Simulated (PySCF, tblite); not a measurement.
**CH5BO2Zn, a small molecule taken as a stand-in for a surface group (boric unit): infrared bands, NMR shifts, spin-spin couplings, core binding energies and electronic excitations**

Aim: the infrared bands, NMR shifts, spin-spin couplings, core binding energies and electronic excitations of `[CH3][Zn][B](O)O`.

Programs: tblite 0.8.0 and PySCF 2.14.0. All values are calculated, for the isolated system unless a continuum is named. Atoms count from 0, parts from 1.

### Step 1. Starting point

10 atoms, charge 0, multiplicity 1; geometry: distance geometry start.

### Step 2. Geometry optimisation with GFN2-xTB

Job settings and geometry (Å):

```
{"job": {"kind": "relax", "xc": "GFN2-xTB", "basis": "xTB"}, "charge": 0, "multiplicity": 1}
O     -2.019449     1.732324     0.301274
B     -0.928658     0.825069     0.734547
O      0.316173     1.457143     1.216622
Zn    -0.695552    -0.644995    -0.269369
C     -0.199384    -2.017289    -1.100546
H     -2.315376     1.866558    -0.607581
H      1.122352     1.651279     0.680824
H     -1.043934    -2.575484    -1.340709
H      0.273324    -1.729181    -1.952473
H      0.426233    -2.584477    -0.493563
```

Level: GFN2-xTB geometry optimisation, gas phase.

The run is started by

```sh
OMP_NUM_THREADS=1 python cluster_run.py task.json out
```

The driver reads the jobs from task.json and runs them one after another.

The program printed:

```text
step      E/eV     max force
  0    -394.19969    4.678
  1    -394.98472    3.017
  2    -395.45169    1.994
  3    -395.64247    2.097
  4    -396.08510    1.690
  5    -396.35260    1.403
  6    -396.51684    1.159
  7    -396.70034    1.069
  8    -396.78501    0.874
  9    -396.84240    0.978
 10    -396.88499    0.933
 11    -396.94546    1.012
 12    -396.99818    1.192
 13    -397.05440    1.073
 14    -397.11829    0.921
 15    -397.19990    1.213
 16    -397.30449    1.716
 17    -397.29828    4.092
 18    -397.32834    2.047
 19    -397.38183    2.596
 20    -397.49334    0.894
 21    -397.52672    0.656
 22    -397.56321    0.597
 23    -397.60124    0.590
 24    -397.64195    0.521
 25    -397.66665    0.490
 26    -397.68295    0.678
 27    -397.69756    0.513
 28    -397.70885    0.314
 29    -397.71456    0.179
 30    -397.71801    0.204
 31    -397.72302    0.175
 32    -397.72628    0.205
 33    -397.72932    0.182
 34    -397.73336    0.192
 35    -397.73802    0.176
 36    -397.74154    0.145
 37    -397.74340    0.158
 38    -397.74478    0.159
 39    -397.74608    0.131
 40    -397.74739    0.094
 41    -397.74882    0.151
 42    -397.75050    0.174
 43    -397.75265    0.169
 44    -397.75506    0.130
 45    -397.75706    0.130
 46    -397.75877    0.129
 47    -397.76097    0.170
 48    -397.76451    0.265
 49    -397.76963    0.297
 50    -397.77483    0.293
 51    -397.77970    0.186
 52    -397.78315    0.210
 53    -397.78624    0.142
 54    -397.78915    0.145
 55    -397.79087    0.122
 56    -397.79263    0.118
 57    -397.79493    0.225
 58    -397.79941    0.304
 59    -397.80598    0.394
 60    -397.80943    0.333
 61    -397.81506    0.240
 62    -397.81869    0.188
 63    -397.82106    0.205
 64    -397.82398    0.284
 65    -397.82837    0.379
 66    -397.83317    0.342
 67    -397.83488    0.232
 68    -397.83800    0.146
 69    -397.83901    0.096
 70    -397.83999    0.093
 71    -397.84156    0.150
 72    -397.84295    0.193
 73    -397.84518    0.234
 74    -397.84770    0.195
 75    -397.84988    0.143
 76    -397.85051    0.118
 77    -397.85141    0.075
 78    -397.85164    0.063
 79    -397.85185    0.039
 80    -397.85207    0.032
 81    -397.85223    0.029
 82    -397.85234    0.031
 83    -397.85241    0.031
 84    -397.85248    0.021
 85    -397.85253    0.022
 86    -397.85256    0.016
 87    -397.85257    0.010
 88    -397.85259    0.009
 89    -397.85259    0.008
 90    -397.85260    0.008
 91    -397.85261    0.008
 92    -397.85262    0.008
 93    -397.85263    0.008
 94    -397.85264    0.008
 95    -397.85265    0.010
 96    -397.85266    0.010
 97    -397.85268    0.012
 98    -397.85270    0.015
 99    -397.85273    0.018
100    -397.85276    0.018
101    -397.85279    0.015
102    -397.85282    0.013
103    -397.85285    0.014
104    -397.85289    0.019
105    -397.85293    0.021
106    -397.85298    0.017
107    -397.85301    0.012
108    -397.85303    0.007
```

Along the way:

| step | energy from step 0 (eV) | largest force (eV/Å) |
| --- | --- | --- |
| 0 | 0.0000 | 4.6773 |
| 4 | -1.8854 | 1.6899 |
| 8 | -2.5853 | 0.8739 |
| 12 | -2.7985 | 1.1915 |
| 16 | -3.1048 | 1.7161 |
| 20 | -3.2937 | 0.8944 |
| 24 | -3.4423 | 0.5217 |
| 28 | -3.5092 | 0.3140 |
| 32 | -3.5266 | 0.2043 |
| 36 | -3.5419 | 0.1446 |
| 40 | -3.5477 | 0.0944 |
| 44 | -3.5554 | 0.1299 |
| 48 | -3.5648 | 0.2645 |
| 52 | -3.5835 | 0.2095 |
| 56 | -3.5929 | 0.1180 |
| 60 | -3.6097 | 0.3327 |
| 64 | -3.6243 | 0.2843 |
| 68 | -3.6383 | 0.1462 |
| 72 | -3.6433 | 0.1925 |
| 76 | -3.6508 | 0.1182 |
| 80 | -3.6524 | 0.0320 |
| 84 | -3.6528 | 0.0209 |
| 88 | -3.6529 | 0.0089 |
| 92 | -3.6529 | 0.0088 |
| 96 | -3.6530 | 0.0109 |
| 100 | -3.6531 | 0.0178 |
| 104 | -3.6532 | 0.0184 |
| 108 | -3.6533 | 0.0064 |

Distances of close pairs at the start and the end, largest changes first:

| bond | before (Å) | after (Å) | change (Å) |
| --- | --- | --- | --- |
| Zn3–C4 | 1.679 | 2.061 | +0.382 |
| B1–Zn3 | 1.795 | 2.052 | +0.257 |
| O0–B1 | 1.483 | 1.366 | -0.118 |
| B1–O2 | 1.477 | 1.370 | -0.107 |
| C4–H8 | 1.016 | 1.089 | +0.073 |
| C4–H9 | 1.040 | 1.089 | +0.049 |
| C4–H7 | 1.040 | 1.087 | +0.047 |
| O2–H6 | 0.987 | 0.965 | -0.022 |

### Step 3. Harmonic vibrations: GFN2-xTB

Job settings and geometry (Å):

```
{"job": {"kind": "ir", "xc": "GFN2-xTB", "basis": "xTB"}, "charge": 0, "multiplicity": 1}
O     -1.088946     2.631505     0.898005
B     -0.623021     1.418125     0.479390
O      0.699559     1.196711     0.758639
Zn    -0.623782    -0.448486    -0.373904
C      0.442376    -2.144028    -0.861600
H     -2.003229     2.850449     0.735342
H      1.161199     1.910597     1.216200
H     -0.148533    -3.014189    -1.135635
H      1.117794    -1.956939    -1.695608
H      1.066582    -2.443745    -0.020828
```

With the program's defaults for keys left out, this is: GFN2-xTB harmonic vibrations, gas phase.

The program printed:

```text
mode    cm-1     km/mol
  1     -10.6      0.05
  2      48.9      0.06
  3      65.0      0.08
  4     156.1      9.19
  5     250.5     13.16
  6     255.1      0.75
  7     405.0     81.60
  8     478.8     54.13
  9     548.9     24.83
 10     560.2    131.47
 11     574.8     57.83
 12     709.6    273.47
 13     928.2    214.72
 14     982.5     71.63
 15    1150.6    221.83
 16    1210.3    488.17
 17    1299.3      4.39
 18    1516.8      0.35
 19    1524.1      0.23
 20    2987.5     80.09
 21    2995.2     56.82
 22    3022.5     80.42
 23    3458.6     25.02
 24    3671.1     22.55
```

Hardware: 1 thread of Arm Neoverse N1, shared host.

The strongest bands and the atoms that carry them:

| cm⁻¹ | km/mol | atoms |
| --- | --- | --- |
| 405 | 81.6 | C4 59 %, Zn3 19 % |
| 560 | 131.5 | H5 83 % |
| 710 | 273.5 | H6 82 %, O2 11 % |
| 928 | 214.7 | H5 71 % |
| 1151 | 221.8 | B1 54 %, O2 19 %, H5 12 %, H6 12 % |
| 1210 | 488.2 | B1 64 %, O0 20 % |

### Step 4. Nuclear shieldings: PBE0/pcSseg-1

The job, as its differences from that of step 3:

```diff
@@ -1,2 +1,2 @@
-{"job": {"kind": "ir", "xc": "GFN2-xTB", "basis": "xTB"}, "charge": 0, "multiplicity": 1}
+{"job": {"kind": "nmr", "xc": "PBE0", "basis": "pcSseg-1"}, "charge": 0, "multiplicity": 1}
 O     -1.088946     2.631505     0.898005
```

Level: GIAO PBE0/pcSseg-1 NMR shielding, non-relativistic, gas phase.

The program printed:

```text
coarse grid: 40520 points
cycle   1  E = -1994.9465513868  dE =  1.174e-01  |g| = 1.310e+00  |ddm| = 2.823e+00
cycle   2  E = -1994.6080009484  dE =  3.386e-01  |g| = 2.198e+00  |ddm| = 1.679e+00
cycle   3  E = -1995.1657785802  dE = -5.578e-01  |g| = 1.594e-01  |ddm| = 1.035e+00
cycle   4  E = -1995.1677750699  dE = -1.996e-03  |g| = 8.203e-02  |ddm| = 1.186e-01
cycle   5  E = -1995.1686401937  dE = -8.651e-04  |g| = 1.806e-02  |ddm| = 4.352e-02
cycle   6  E = -1995.1686989909  dE = -5.880e-05  |g| = 2.771e-03  |ddm| = 1.422e-02
cycle   7  E = -1995.1687005209  dE = -1.530e-06  |g| = 9.225e-04  |ddm| = 2.641e-03
final grid: 84736 points
cycle   8  E = -1995.1687035886  dE =  1.729e-07  |g| = 1.388e-03  |ddm| = 1.646e-03
cycle   9  E = -1995.1687030898  dE =  4.989e-07  |g| = 2.254e-03  |ddm| = 2.299e-03
cycle  10  E = -1995.1687039572  dE = -8.674e-07  |g| = 2.362e-04  |ddm| = 1.295e-03
cycle  11  E = -1995.1687039636  dE = -6.426e-09  |g| = 2.201e-05  |ddm| = 1.274e-04
cycle  12  E = -1995.1687039636  dE = -4.366e-11  |g| = 8.377e-06  |ddm| = 1.473e-05
converged SCF energy = -1995.1687039636

GIAO shielding tensors (ppm)
atom      isotropic    diamagn.    paramagn.     s11        s22        s33       span
  0 O      183.842     387.373    -203.531     37.849    248.576    265.100    227.250
  1 B       67.422     199.075    -131.653     38.122     70.002     94.142     56.021
  2 O      167.346     391.644    -224.298     34.782    215.438    251.818    217.037
  3 Zn    1616.713    2522.305    -905.592   1158.857   1257.539   2433.744   1274.888
  4 C      194.374     247.989     -53.615    187.017    193.177    202.929     15.911
  5 H       27.071      31.149      -4.078     21.873     22.607     36.733     14.860
  6 H       26.522      31.112      -4.590     20.944     21.902     36.720     15.776
  7 H       32.130      29.161       2.969     27.184     28.563     40.644     13.459
  8 H       32.016      30.213       1.803     27.223     28.999     39.825     12.602
  9 H       31.891      30.567       1.324     26.789     29.397     39.487     12.698
```

It took 21 s on 1 thread of Arm Neoverse N1, shared host; peak memory 0.7 GiB.

Shifts follow as δ = σ(reference) − σ, with reference shieldings (ppm) from runs at the same level and on the same kind of geometry: 1H TMS 31.72, 13C TMS 186.9, 17O H2O 336.1, 11B BF3·OEt2 100.1. The references are single molecules in the gas phase, so shifts against H2O, NH3, PH3, H3PO4 or CFCl3 are not on the usual liquid scales and can be off by tens of ppm.

| atoms | environment | σ (ppm) | δ (ppm) |
| --- | --- | --- | --- |
| C4 | carbon bonded to Zn, 3 H | 194.4 | -7.4 |
| H6 | hydrogen on an oxygen bonded to B | 26.52 | 5.19 |
| H5 | hydrogen on an oxygen bonded to B | 27.07 | 4.65 |
| H9 | hydrogen on a carbon bonded to Zn | 31.89 | -0.17 |
| H8 | hydrogen on a carbon bonded to Zn | 32.02 | -0.30 |
| H7 | hydrogen on a carbon bonded to Zn | 32.13 | -0.41 |
| O2 | oxygen bonded to B, H | 167.3 | 168.7 |
| O0 | oxygen bonded to B, H | 183.8 | 152.2 |
| B1 | boron bonded to 2 O, Zn | 67.4 | 32.6 |
| Zn3 | Zn bonded to C, B | 1617 | – |

Charges from the same density, by scheme (e):

| atoms | Mulliken | IAO | Hirshfeld | ESP fit |
| --- | --- | --- | --- | --- |
| O0 | -0.41 | -0.55 | -0.27 | -0.42 |
| B1 | 0.20 | -0.11 | 0.07 | -0.03 |
| O2 | -0.44 | -0.58 | -0.26 | -0.43 |
| Zn3 | 0.51 | 1.10 | 0.36 | 0.37 |
| C4 | -0.66 | -0.99 | -0.29 | -0.36 |

Mayer bond orders: O0–B1 1.19, B1–O2 1.14, B1–Zn3 0.86, Zn3–C4 0.82.

### Step 5. Spin-spin couplings: B3LYP/pcSseg-1+pcJ-1

The job, as its differences from that of step 4:

```diff
@@ -1,2 +1,2 @@
-{"job": {"kind": "nmr", "xc": "PBE0", "basis": "pcSseg-1"}, "charge": 0, "multiplicity": 1}
+{"job": {"kind": "j", "xc": "B3LYP", "basis": "pcJ-1"}, "charge": 0, "multiplicity": 1}
 O     -1.088946     2.631505     0.898005
```

Method: B3LYP/pcJ-1 Zn:pcSseg-1 indirect spin-spin coupling, non-relativistic, gas phase.

The program printed:

```text
coarse grid: 40520 points
cycle   1  E = -1995.4906332999  dE =  1.286e-01  |g| = 1.451e+00  |ddm| = 2.645e+00
cycle   2  E = -1994.9525042919  dE =  5.381e-01  |g| = 2.603e+00  |ddm| = 1.985e+00
cycle   3  E = -1995.7570779989  dE = -8.046e-01  |g| = 1.554e-01  |ddm| = 1.290e+00
cycle   4  E = -1995.7589618661  dE = -1.884e-03  |g| = 9.959e-02  |ddm| = 1.435e-01
cycle   5  E = -1995.7602715716  dE = -1.310e-03  |g| = 2.448e-02  |ddm| = 5.629e-02
cycle   6  E = -1995.7603714495  dE = -9.988e-05  |g| = 3.780e-03  |ddm| = 1.838e-02
cycle   7  E = -1995.7603743327  dE = -2.883e-06  |g| = 9.693e-04  |ddm| = 3.506e-03
final grid: 84736 points
cycle   8  E = -1995.7603422952  dE =  2.150e-07  |g| = 1.563e-03  |ddm| = 1.779e-03
cycle   9  E = -1995.7603414883  dE =  8.068e-07  |g| = 2.906e-03  |ddm| = 2.614e-03
cycle  10  E = -1995.7603427083  dE = -1.220e-06  |g| = 2.728e-04  |ddm| = 1.509e-03
cycle  11  E = -1995.7603427180  dE = -9.729e-09  |g| = 4.617e-05  |ddm| = 1.694e-04
cycle  12  E = -1995.7603427183  dE = -3.038e-10  |g| = 9.194e-06  |ddm| = 3.484e-05
converged SCF energy = -1995.7603427183

Indirect spin-spin couplings (Hz)
  i      j    bonds     total        FC       PSO       DSO        SD
  0 O    1 B    1     -0.170    -5.991     5.848    -0.156     0.128
  0 O    2 O    2     -1.783     0.083    -2.295    -0.003     0.431
  0 O    4 C    3     -0.560    -0.507    -0.085     0.053    -0.021
  0 O    5 H    1    -94.867   -82.150   -11.788    -0.308    -0.621
  0 O    6 H    3     -3.111    -4.071     0.815    -0.080     0.225
  1 B    2 O    1     21.228    15.475     5.970    -0.191    -0.026
  1 B    4 C    2     39.092    39.282     0.142    -0.198    -0.135
  1 B    5 H    2     -0.323     0.859    -0.269    -0.897    -0.016
  1 B    6 H    2    -10.566    -9.297    -0.330    -0.785    -0.154
  1 B    7 H    3     -2.833    -2.665     0.421    -0.676     0.088
  1 B    8 H    3     -1.514    -1.223     0.287    -0.499    -0.079
  1 B    9 H    3     -0.957    -0.720     0.243    -0.441    -0.039
  2 O    4 C    3      0.334     0.290     0.037     0.022    -0.015
  2 O    5 H    3     -4.114    -4.536    -0.060     0.430     0.053
  2 O    6 H    1    -68.193   -55.958   -11.431    -0.453    -0.352
  2 O    7 H    4     -0.237    -0.349    -0.099     0.207     0.005
  2 O    9 H    4     -0.747    -0.802     0.096    -0.026    -0.016
  4 C    5 H    4      0.778     0.777     0.277    -0.375     0.099
  4 C    6 H    4      0.690     0.791     0.326    -0.405    -0.021
  4 C    7 H    1    131.639   128.757     1.702     0.736     0.444
  4 C    8 H    1    130.583   127.669     1.717     0.764     0.432
  4 C    9 H    1    131.567   128.681     1.682     0.773     0.431
  5 H    6 H    4     -0.878    -0.578     2.759    -3.059         -
  5 H    7 H    5     -0.284     0.013     0.795    -1.091         -
  5 H    8 H    5     -0.332    -0.035     0.874    -1.172         -
  5 H    9 H    5     -0.337    -0.041     0.933    -1.229         -
  6 H    7 H    5     -0.403    -0.093     1.454    -1.764         -
  6 H    9 H    5      0.170     0.288     0.840    -0.958         -
  7 H    8 H    2    -14.687   -15.258     2.703    -2.132         -
  7 H    9 H    2    -14.119   -14.691     2.706    -2.134         -
  8 H    9 H    2    -13.921   -14.519     2.636    -2.038         -
```

It took 55 s on 1 thread of Arm Neoverse N1, shared host; peak memory 0.98 GiB.

A choice of the couplings up to four bonds, sorted by the number of bonds; isotopes 11B, 13C, 1H, 17O:

| pair | bonds | J (Hz) | Fermi contact (Hz) | dihedral (°) |
| --- | --- | --- | --- | --- |
| C4–H7 | 1 | 131.6 | 128.8 | – |
| C4–H9 | 1 | 131.6 | 128.7 | – |
| C4–H8 | 1 | 130.6 | 127.7 | – |
| O0–H5 | 1 | -94.9 | -82.2 | – |
| O2–H6 | 1 | -68.2 | -56.0 | – |
| B1–O2 | 1 | 21.2 | 15.5 | – |
| B1–C4 | 2 | 39.1 | 39.3 | – |
| H7–H8 | 2 | -14.7 | -15.3 | – |
| H7–H9 | 2 | -14.1 | -14.7 | – |
| H8–H9 | 2 | -13.9 | -14.5 | – |
| B1–H6 | 2 | -10.6 | -9.3 | – |
| O0–O2 | 2 | -1.8 | 0.1 | – |
| O2–H5 | 3 | -4.1 | -4.5 | -180 |
| O0–H6 | 3 | -3.1 | -4.1 | 0 |
| B1–H7 | 3 | -2.8 | -2.7 | 165 |
| B1–H8 | 3 | -1.5 | -1.2 | -73 |

The spin-dipole term was solved for some atoms only; pairs without it lack that part.

The response was solved for the nuclei of B, C, H, O alone, so couplings that need other nuclei can be missing.

Quadrupole couplings from the field gradients of the same density:

| atom | isotope | eQq/h (MHz) | η |
| --- | --- | --- | --- |
| Zn3 | 67Zn | -102.4 | 0.07 |
| O2 | 17O | -8.629 | 0.01 |
| O0 | 17O | -8.196 | 0.22 |
| B1 | 11B | 3.084 | 0.44 |

### Step 6. Core-electron binding energies: SCAN, X2C

The job, as its differences from that of step 5:

```diff
@@ -1,2 +1,2 @@
-{"job": {"kind": "j", "xc": "B3LYP", "basis": "pcJ-1"}, "charge": 0, "multiplicity": 1}
+{"job": {"kind": "xps", "holes": 3}, "charge": 0, "multiplicity": 1}
 O     -1.088946     2.631505     0.898005
```

Level: delta-SCF UKS SCAN, pcX-2 on the ionised atom, pcseg-1 elsewhere, spin-free X2C.

The program printed:

```text
ground state, core basis on atom 0 (O), 143 functions
  cycle   1  E = -2008.51720962  |g| = 1.43e+00
  cycle   2  E = -2007.74719304  |g| = 2.34e+00
  cycle   3  E = -2008.84905598  |g| = 2.71e-01
  cycle   4  E = -2008.86074743  |g| = 1.53e-01
  cycle   5  E = -2008.86437293  |g| = 2.83e-02
  cycle   6  E = -2008.86455150  |g| = 7.97e-03
  cycle   7  E = -2008.86456604  |g| = 2.44e-03
  cycle   8  E = -2008.86456716  |g| = 8.17e-04
  cycle   9  E = -2008.86456440  |g| = 3.55e-04
  E(ground) = -2009.05598527 Eh
hole in O 1s of atom 0
  cycle   1  E = -1988.24374440  |g| = 2.22e+00
  cycle   2  E = -1985.82058180  |g| = 2.62e+00
  cycle   3  E = -1988.52593788  |g| = 9.72e-01
  cycle   4  E = -1988.94435780  |g| = 4.98e-01
  cycle   5  E = -1989.04508092  |g| = 1.61e-01
  cycle   6  E = -1989.05153115  |g| = 9.59e-02
  cycle   7  E = -1989.05530111  |g| = 1.90e-02
  cycle   8  E = -1989.05547090  |g| = 3.62e-03
  cycle   9  E = -1989.05547598  |g| = 1.40e-03
  cycle  10  E = -1989.05547628  |g| = 8.76e-04
  cycle  11  E = -1989.05547757  |g| = 3.77e-04
  E(ion) = -1989.24775563 Eh   <S^2> = 0.7617   hole on atom = 1.000   binding energy = 539.009 eV
ground state, core basis on atom 1 (B), 143 functions
  cycle   1  E = -2008.83111031  |g| = 8.19e-02
  cycle   2  E = -2008.82917062  |g| = 1.22e-01
  cycle   3  E = -2008.83199400  |g| = 1.70e-02
  cycle   4  E = -2008.83202530  |g| = 1.13e-02
  cycle   5  E = -2008.83204794  |g| = 1.93e-03
  cycle   6  E = -2008.83204972  |g| = 4.20e-04
  E(ground) = -2009.02839213 Eh
hole in B 1s of atom 1
  cycle   1  E = -2001.19265078  |g| = 1.17e+00
  cycle   2  E = -1999.14727031  |g| = 1.94e+00
  cycle   3  E = -2001.34319470  |g| = 6.45e-01
  cycle   4  E = -2001.57337325  |g| = 2.59e-01
  cycle   5  E = -2001.59516262  |g| = 1.50e-01
  cycle   6  E = -2001.60151908  |g| = 8.72e-02
  cycle   7  E = -2001.60451728  |g| = 2.33e-02
  cycle   8  E = -2001.60470681  |g| = 1.14e-02
  cycle   9  E = -2001.60475456  |g| = 1.85e-03
  cycle  10  E = -2001.60475660  |g| = 1.05e-03
  cycle  11  E = -2001.60475848  |g| = 8.59e-04
  cycle  12  E = -2001.60475843  |g| = 2.12e-04
  E(ion) = -2001.79981683 Eh   <S^2> = 0.7726   hole on atom = 1.000   binding energy = 196.700 eV
ground state, core basis on atom 2 (O), 143 functions
  cycle   1  E = -2008.86332129  |g| = 1.02e-01
  cycle   2  E = -2008.86208636  |g| = 9.66e-02
  cycle   3  E = -2008.86311214  |g| = 5.89e-02
  cycle   4  E = -2008.86370437  |g| = 7.81e-03
  cycle   5  E = -2008.86371426  |g| = 6.46e-04
  cycle   6  E = -2008.86371463  |g| = 1.04e-04
  E(ground) = -2009.05583079 Eh
hole in O 1s of atom 2
  cycle   1  E = -1988.24715039  |g| = 2.22e+00
  cycle   2  E = -1986.12285402  |g| = 2.55e+00
  cycle   3  E = -1988.67292025  |g| = 8.67e-01
  cycle   4  E = -1988.97285548  |g| = 4.19e-01
  cycle   5  E = -1989.04754967  |g| = 1.58e-01
  cycle   6  E = -1989.05906652  |g| = 5.09e-02
  cycle   7  E = -1989.05989308  |g| = 2.41e-02
  cycle   8  E = -1989.06015429  |g| = 3.49e-03
  cycle   9  E = -1989.06015827  |g| = 1.69e-03
  cycle  10  E = -1989.06016036  |g| = 1.12e-03
  cycle  11  E = -1989.06015901  |g| = 3.07e-04
  E(ion) = -1989.25340145 Eh   <S^2> = 0.7619   hole on atom = 1.000   binding energy = 538.852 eV
```

Run time: 35 s. Hardware: 1 thread of Arm Neoverse N1, shared host; peak memory 0.44 GiB.

Binding energies by hole, beside the orbital energy of the ground state; the difference holds orbital relaxation and, for a density functional, its self-interaction error:

| hole | stands for | environment | ΔSCF (eV) | −ε (eV) | ⟨S²⟩ |
| --- | --- | --- | --- | --- | --- |
| O1s on O0 | O0 | oxygen bonded to B, H | 539.01 | 517.1 | 0.762 |
| B1s on B1 | B1 | boron bonded to 2 O, Zn | 196.70 | 180.9 | 0.773 |
| O1s on O2 | O2 | oxygen bonded to B, H | 538.85 | 517.0 | 0.762 |

(Part 1 of 2 ends here.)
